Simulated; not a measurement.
# BaSr3: a listed cell, distorted in several ways

Method: DFT PBE, scalar-relativistic, plane waves, PAW.

### Step 1. The structure to begin with

The structure is cubic, space group Fm-3m (No. 225). Conventional cell: a = 9.750 Å, b = 9.750 Å, c = 9.750 Å, α = 90.00°, β = 90.00°, γ = 90.00°. Around Ba (site symmetry m-3m) lie 8 Sr at 4.22 Å. Around Sr (site symmetry -43m) lie 4 Ba at 4.22 Å and 4 Sr at 4.22 Å. Sr (site symmetry m-3m) is surrounded by 8 Sr at 4.22 Å.

Structure file:

```cif
data_structure
_symmetry_space_group_name_H-M 'P 1'
_symmetry_Int_Tables_number 1
_cell_length_a 6.8943
_cell_length_b 6.8943
_cell_length_c 6.8943
_cell_angle_alpha 60.000
_cell_angle_beta 60.000
_cell_angle_gamma 60.000
_cell_volume 231.72
loop_
_atom_site_label
_atom_site_type_symbol
_atom_site_fract_x
_atom_site_fract_y
_atom_site_fract_z
_atom_site_occupancy
Ba1 Ba 0.00000 0.00000 0.00000 1
Sr1 Sr 0.25000 0.25000 0.25000 1
Sr2 Sr 0.75000 0.75000 0.75000 1
Sr3 Sr 0.50000 0.50000 0.50000 1
```

The structure comes from the Materials Project (structure only).

### Step 2. A distortion of lower symmetry

Against the listed cell: strain xx, yy, zz, yz, xz, xy = -2.9, -2.9, -2.9, -2.0, +2.0, -2.0 %; atoms moved by 0.06 Å root mean square, at most 0.08 Å.

The input, input.yaml:

```yaml
crystal:
  lattice:
    - [0.0, 4.6362986206, 4.6362986206]
    - [4.8312997718, -0.1950011512, 4.8312997718]
    - [4.6362986206, 4.6362986206, 0.0]
  atoms:
    - { symbol: Ba, position: [0.0029440031, -0.0088320092, 0.0029440031] }
    - { symbol: Sr, position: [0.248300551, 0.2550983471, 0.248300551] }
    - { symbol: Sr, position: [0.753745947, 0.7387621591, 0.753745947] }
    - { symbol: Sr, position: [0.495009499, 0.5149715031, 0.495009499] }
basis:
  ecutwfc: 420
kpoints:
  mp_grid: { grid: [9, 8, 9] }
hamiltonian:
  xc: pbe
scf:
  occupations: { method: gaussian, width: 0.1 }
output:
  forces: true
  stress: true
  eigenvalues: true
```

What time and memory should one allow on 1 thread of an Arm CPU, shared host?

About 69 s, with a peak of 0.92 GiB.
